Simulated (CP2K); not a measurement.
**Two attempts at C4H8Sn (SMILES C#[C][SnH]([CH3])[CH3])**

Aim: energy and gradient of C4H8Sn at PM6.

The calculation is run with CP2K 2026.2.

1 further run of the same task is left out (set aside as unsound or not needed).

## (1) The structure to begin with

The species is C4H8Sn (13 atoms), meant as a singlet with charge 0. SMILES: `C#[C][SnH]([CH3])[CH3]`. Geometry: a rough force-field guess.

Bond lengths: C1–C2 1.142 Å, C2–Sn3 2.073 Å, Sn3–C4 2.177 Å, Sn3–C5 2.133 Å, C1–H6 1.134 Å, Sn3–H7 1.791 Å, C4–H8 1.095 Å, C4–H9 1.061 Å, C4–H10 1.185 Å, C5–H11 1.093 Å, C5–H12 1.110 Å, C5–H13 1.133 Å. Some angles: C1–C2–Sn3 179.4°, C2–Sn3–C4 110.1°, C2–Sn3–C5 110.9°, C4–Sn3–C5 110.5°, C2–C1–H6 177.7°, C2–Sn3–H7 110.0°, C4–Sn3–H7 105.4°, C5–Sn3–H7 109.8°, Sn3–C4–H8 110.4°, Sn3–C4–H9 112.6°.

## (2) First attempt

molecule.xyz

```xyz
13

C     -1.355300     2.761300     0.036100
C     -0.709100     1.829200    -0.101100
Sn     0.473400     0.141600    -0.329600
C      1.108800    -0.594600     1.618600
C     -0.570400    -1.380600    -1.399500
H     -2.017200     3.677600     0.132400
H      1.983700     0.563600    -1.195700
H      1.629000     0.193600     2.172900
H      1.677100    -1.488500     1.551800
H      0.114900    -0.871000     2.201600
H      0.056800    -2.272800    -1.471500
H     -1.470800    -1.630200    -0.800700
H     -0.900500    -0.964000    -2.400600
```

job.inp

```
&FORCE_EVAL
  METHOD QS
  &DFT
    CHARGE 6
    &QS
      METHOD PM6
      EPS_DEFAULT 1.0E-10
      &SE
        &COULOMB
          CUTOFF [angstrom] 50
          RC_RANGE [angstrom] 0
        &END COULOMB
        &EXCHANGE
          CUTOFF [angstrom] 50
          RC_RANGE [angstrom] 0
        &END EXCHANGE
      &END SE
    &END QS
    &POISSON
      PERIODIC NONE
      POISSON_SOLVER ANALYTIC
    &END POISSON
    &SCF
      SCF_GUESS ATOMIC
      EPS_SCF 1.0E-06
      MAX_SCF 64
      ADDED_MOS 4
      &DIAGONALIZATION
        ALGORITHM STANDARD
      &END DIAGONALIZATION
      &MIXING
        METHOD DIRECT_P_MIXING
        ALPHA 0.4
      &END MIXING
    &END SCF
    # extra output
    &PRINT
      &MOMENTS
        PERIODIC F
        REFERENCE COM
        MAX_MOMENT 1
      &END MOMENTS
      &MO ON
        ENERGIES T
        OCCUPATION_NUMBERS T
        NDIGITS 6
        &EACH
          QS_SCF 0
        &END EACH
        ADD_LAST NUMERIC
      &END MO
      &HIRSHFELD OFF
      &END HIRSHFELD
    &END PRINT
  &END DFT
  # structure
  &SUBSYS
    &CELL
      ABC 12 14 12.6
      PERIODIC NONE
    &END CELL
    &TOPOLOGY
      COORD_FILE_NAME molecule.xyz
      COORD_FILE_FORMAT XYZ
      &CENTER_COORDINATES
      &END CENTER_COORDINATES
    &END TOPOLOGY
  &END SUBSYS
  # extra output
  &PRINT
    &FORCES ON
    &END FORCES
  &END PRINT
&END FORCE_EVAL

&GLOBAL
  PROJECT job
  RUN_TYPE ENERGY_FORCE
  PRINT_LEVEL MEDIUM
&END GLOBAL
```

On the command line:

```console
$ OMP_NUM_THREADS=1 cp2k.psmp -i job.inp > job.out 2>&1
```

Log:

```text
CP2K| version string:                                       CP2K version 2026.2
 CP2K| Input file name                                                   job.inp

 GLOBAL| Basis set file name                                           BASIS_SET
 GLOBAL| Potential file name                                           POTENTIAL
 GLOBAL| Coordinate file name                                       molecule.xyz
 GLOBAL| Method name                                                        CP2K
 GLOBAL| Project name                                                        job
 GLOBAL| Run type                                                   ENERGY_FORCE
 GLOBAL| FFT library                                                       FFTW3
 GLOBAL| Diagonalization library                                       ScaLAPACK
 GLOBAL| Global print level                                               MEDIUM
 GLOBAL| Total number of message passing processes                             1
 GLOBAL| Number of threads for this process                                    1
 GLOBAL| CPU model name                                                  UNKNOWN

[... 138 lines left out ...]
  Step     Update method      Time    Convergence         Total energy    Change
[... 67 lines left out ...]
  Total energy [eV]:                                         -533.99906903613180

  Atomic reference energy [eV]:                               672.96910136395707
  Heat of formation [kcal/mol]:                              3204.72533160615694

 *******************************************************************************
 *   ___                                                                       *
 *  /   \                                                                      *
 * [ABORT]                                                                     *
 *  \___/     SCF run NOT converged. To continue the calculation regardless,   *
 *    |             please set the keyword IGNORE_CONVERGENCE_FAILURE.         *
 *  O/|                                                                        *
 * /| |                                                                        *
 * / \                                                            qs_scf.F:702 *
 *******************************************************************************

 ===== Routine Calling Stack =====

            4 scf_env_do_scf
            3 qs_energies
            2 qs_forces
            1 CP2K

Program received signal SIGABRT: Process abort signal.

Backtrace for this error:
#0  0x5de50980f957 in ???
#1  0x5de52a0c4cac in __pthread_kill_implementation
#2  0x5de52a06bfb7 in raise
#3  0x5de52a055d37 in abort
#4  0x5de509ee2d83 in ???
#5  0x5de509ee4297 in ???
#6  0x5de50adb99ab in ???
#7  0x5de50adc3c7b in ???
#8  0x5de50ac3555b in ???
#9  0x5de509ac4d13 in ???
#10  0x5de5098ba0cf in ???
#11  0x5de50a19745f in ???
#12  0x5de50a199d0b in ???
#13  0x5de5098b0db3 in ???
#14  0x5de5098aef13 in ???
#15  0x5de52a056573 in __libc_start_call_main
#16  0x5de52a056657 in __libc_start_main_impl
#17  0x5de5098af06f in ???
#18  0xffffffffffffffff in ???
```

Wall time 0.32 s (1 thread of Arm Neoverse V1, shared host).

## (3) What went wrong

The run stopped without converging.

The log says `\___/     SCF run NOT converged. To continue the calculation regardless,`. Cause: the charge typed isn't that of the species meant. To mend it: charge 0 in place of 6.

## (4) Second attempt

molecule.xyz is that of step 2.

molecule.inp

```
&GLOBAL
  PROJECT_NAME molecule
  RUN_TYPE ENERGY_FORCE
  PRINT_LEVEL MEDIUM
&END GLOBAL

&FORCE_EVAL
  METHOD Quickstep
  &DFT
    &QS
      METHOD PM6
      EPS_DEFAULT 1.0E-10
      &SE
        &COULOMB
          CUTOFF [angstrom] 50
          RC_RANGE [angstrom] 0
        &END COULOMB
        &EXCHANGE
          CUTOFF [angstrom] 50
          RC_RANGE [angstrom] 0
        &END EXCHANGE
      &END SE
    &END QS
    ! no periodic images
    &POISSON
      PERIODIC NONE
      POISSON_SOLVER ANALYTIC
    &END POISSON
    &SCF
      SCF_GUESS ATOMIC
      EPS_SCF 1.0E-06
      MAX_SCF 100
      ADDED_MOS 4
      &DIAGONALIZATION
        ALGORITHM STANDARD
      &END DIAGONALIZATION
      &MIXING
        METHOD DIRECT_P_MIXING
        ALPHA 0.4
      &END MIXING
    &END SCF
    &PRINT
      &MOMENTS
        PERIODIC F
        REFERENCE COM
        MAX_MOMENT 1
      &END MOMENTS
      &MO ON
        ENERGIES T
        OCCUPATION_NUMBERS T
        NDIGITS 6
        &EACH
          QS_SCF 0
        &END EACH
        ADD_LAST NUMERIC
      &END MO
      &HIRSHFELD OFF
      &END HIRSHFELD
    &END PRINT
  &END DFT
  &SUBSYS
    &CELL
      ABC 12 14 12.6
      PERIODIC NONE
    &END CELL
    &TOPOLOGY
      COORD_FILE_NAME molecule.xyz
      COORD_FILE_FORMAT XYZ
      &CENTER_COORDINATES
      &END CENTER_COORDINATES
    &END TOPOLOGY
  &END SUBSYS
  ! extra output
  &PRINT
    &FORCES ON
    &END FORCES
  &END PRINT
&END FORCE_EVAL
```

On the command line:

```console
$ OMP_NUM_THREADS=1 cp2k.psmp molecule.inp > molecule.out
```

Log:

```text
CP2K| version string:                                       CP2K version 2026.2
[...]
 GLOBAL| Method name                                                        CP2K
[...]
 GLOBAL| Run type                                                   ENERGY_FORCE
[...]
                             - Atoms:                                         13
[...]
                             - Spherical basis functions:                     28
[...]
 Number of electrons:                                                         28
[...]
     1 P_Mix/Diag. 0.40E+00    0.0     0.97016113       -16.6730683014 -1.67E+01
[...]
    16 DIIS/Diag.  0.16E-06    0.0     0.00000089       -24.6076271067 -1.05E-11
  *** SCF run converged in    16 steps ***
  Core-core repulsion energy [eV]:                           1712.32228995837249
  Core Hamiltonian energy [eV]:                             -1067.76895819137530
  Two-electron integral energy [eV]:                        -2628.32183753284517
  Electronic energy [eV]:                                   -2381.92987695779766
  Total energy [eV]:                                         -669.60758699942551
  Atomic reference energy [eV]:                               672.96910136395707
  Heat of formation [kcal/mol]:                                77.51836893266295
[...]
 SE_DIPOLE| Moment [Debye]          0.03746999       0.16162872       0.22650033
 SE_DIPOLE| Derivative [a.u.]       0.00000000       0.00000000       0.00000000
 ENERGY| Total FORCE_EVAL ( QS ) energy [hartree]            -24.607627106700910
 FORCES| Atomic forces [hartree/bohr]
 FORCES|   Atom     x               y               z               |f|
 FORCES|      1 -1.20192769E-01  1.69226687E-01  2.08587353E-02   2.08612225E-01
 FORCES|      2  9.35674218E-02 -1.37401278E-01 -1.80689947E-02   1.67213822E-01
 FORCES|      3  4.64163443E-02  1.09738901E-02 -8.96478377E-03   4.85311305E-02
 FORCES|      4 -4.83847507E-02  3.91845591E-03  1.85075569E-02   5.19515935E-02
 FORCES|      5 -1.75970772E-02  4.38150875E-03 -5.59025254E-03   1.89764504E-02
 FORCES|      6  2.71096186E-02 -3.59393215E-02 -2.51031467E-03   4.50873367E-02
 FORCES|      7 -3.13203513E-02 -6.28746901E-03  1.56625842E-02   3.55782689E-02
 FORCES|      8 -3.45481385E-03 -7.54582392E-03 -4.51835342E-03   9.44937644E-03
 FORCES|      9  5.99774423E-03 -3.93072536E-03 -1.79023962E-03   7.39110923E-03
 FORCES|     10  3.73562877E-02  1.09817143E-02 -1.86923637E-02   4.31913734E-02
 FORCES|     11 -5.23631081E-03  5.60343595E-03 -4.90434286E-03   9.10329744E-03
 FORCES|     12  7.44975651E-03 -2.65313130E-04 -1.01706328E-02   1.26099578E-02
 FORCES|     13  8.28890008E-03 -1.37157609E-02  2.01814017E-02   2.57704663E-02
[...]
```

It took 0.28 s on 1 thread of Arm Neoverse V1, shared host.

## (5) Results

At PM6:

| quantity | value |
| --- | --- |
| total energy | -24.60763 Eh |
| dipole moment | 0.28 D |
| HOMO energy | -10.11 eV |
| LUMO energy | 1.17 eV |
| HOMO–LUMO gap | 11.28 eV |
| heat of formation at this unrelaxed shape | 77.5 kcal/mol |
| largest force on an atom | 10.727 eV/Å |

